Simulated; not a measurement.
**CH6Cl2Si2: vertical spin-state energies, by script**

Which spin state of CH6Cl2Si2 lies lowest at this geometry? Aim: vertical spin-state energies, for CH6Cl2Si2, run from a script.

Program: the Python package of the program. Level of theory: Hartree-Fock/def2-SVPD. These are calculated values, not measurements.

### 1 The structure

Bond lengths: Cl1–Si2 2.027 Å, Si2–C3 1.813 Å, C3–Si4 1.923 Å, Si4–Cl5 1.986 Å, Si2–H6 1.497 Å, Si2–H7 1.491 Å, C3–H8 1.082 Å, C3–H9 1.129 Å, Si4–H10 1.479 Å, Si4–H11 1.443 Å. Angles (14 of 18 angles, heavy atoms first): Cl1–Si2–C3 108.0°, Si2–C3–Si4 106.0°, C3–Si4–Cl5 109.4°, Cl1–Si2–H6 108.7°, Cl1–Si2–H7 106.4°, C3–Si2–H6 111.2°, C3–Si2–H7 111.6°, Si2–C3–H8 115.2°, Si2–C3–H9 114.0°, Si4–C3–H8 108.2°, Si4–C3–H9 108.3°, C3–Si4–H10 107.4°, C3–Si4–H11 109.4°, Cl5–Si4–H10 108.2°.

The script holds or builds the structure itself.

### 2 Script

The input, ch6cl2si2_spin.py:

```python
import dft as az

geometry = (
    az.Crystal.molecule()
    .atom("Cl", [-2.9209, -1.3823, 0.3621])
    .atom("Si", [-1.2671, -0.6167, -0.5259])
    .atom("C", [-0.1625, -0.0093, 0.7768])
    .atom("Si", [1.4198, 0.6159, -0.1201])
    .atom("Cl", [2.7106, 1.3084, 1.2216])
    .atom("H", [-1.684, 0.4908, -1.4435])
    .atom("H", [-0.647, -1.7322, -1.2959])
    .atom("H", [-0.5558, 0.8032, 1.3731])
    .atom("H", [0.1417, -0.7984, 1.5251])
    .atom("H", [1.0165, 1.737, -0.9963])
    .atom("H", [2.0142, -0.4734, -0.8563])
)

job = (
    geometry.calculation()
    .basis(gaussian="def2-SVPD")
    .functional("hf")
)
found = {}
for unpaired in [0, 2]:
    rep = job.spin("collinear", total=unpaired).run(threads=1).report
    s = unpaired / 2
    found[unpaired] = rep["free_energy_ev"]
    print(f"2S+1 = {unpaired + 1}: E = {found[unpaired]:.5f} eV, <S^2> = {abs(rep['mean_field']['state']['spin_squared']):.3f} (pure state {s * (s + 1):.2f})")
lowest = min(found, key=found.get)
for unpaired, e in found.items():
    print(f"multiplicity {unpaired + 1}: {(e - found[lowest]):.3f} eV above the lowest")
```

### 3 What the engine is handed

The package turns the script's settings into the engine's input (first run):

```yaml
crystal:
  periodic: [false, false, false]
  atoms:
    - { symbol: Cl, position_ang: [-2.9209, -1.3823, 0.3621] }
    - { symbol: Si, position_ang: [-1.2671, -0.6167, -0.5259] }
    - { symbol: C, position_ang: [-0.1625, -0.0093, 0.7768] }
    - { symbol: Si, position_ang: [1.4198, 0.6159, -0.1201] }
    - { symbol: Cl, position_ang: [2.7106, 1.3084, 1.2216] }
    - { symbol: H, position_ang: [-1.684, 0.4908, -1.4435] }
    - { symbol: H, position_ang: [-0.647, -1.7322, -1.2959] }
    - { symbol: H, position_ang: [-0.5558, 0.8032, 1.3731] }
    - { symbol: H, position_ang: [0.1417, -0.7984, 1.5251] }
    - { symbol: H, position_ang: [1.0165, 1.737, -0.9963] }
    - { symbol: H, position_ang: [2.0142, -0.4734, -0.8563] }
basis:
  gaussian:
    orbitals: def2-SVPD
hamiltonian:
  xc: hf
magnetization:
  spin_polarized: true
  initial_magnetization: 0.0
```

### 4 Running it

Command:

```
$ python ch6cl2si2_spin.py
```

Standard output:

```text
2S+1 = 1: E = -41847.07225 eV, <S^2> = 0.000 (pure state 0.00)
2S+1 = 3: E = -41839.85020 eV, <S^2> = 2.016 (pure state 2.00)
multiplicity 1: 0.000 eV above the lowest
multiplicity 3: 7.222 eV above the lowest
```

Wall time 99 s (1 thread of Arm Neoverse V2, shared host); peak memory 0.67 GiB.

### 5 What changed from run to run

The engine's inputs for the other runs:

Run 2, against run 1:

```diff
@@ -22 +22 @@
-  initial_magnetization: 0.0
+  initial_magnetization: 2.0
```

Lines on the test bed's own set-up are left out of the output.

### 6 Run by run

From the records of these 2 runs:

```csv
run,2S+1,energy from run 1 (eV),<S²>,SCF cycles,CPU time (s)
1,1,0.0000,0.00,11,11
2,3,7.2221,2.02,166,88
```

### 7 What came out

| quantity | value |
| --- | --- |
| runs compared | 2 |
| lowest | run 1 (2S+1 = 1) |
| next above it by | 7.222 eV |

In words: In order: multiplicity 1 (+0.00 eV) and multiplicity 3 (+7.22 eV), all at the one geometry. The geometry is a force-field or estimated start, not a minimum of this method, and the basis set is short of its limit. All parts are taken at fixed geometry, without zero-point energy.
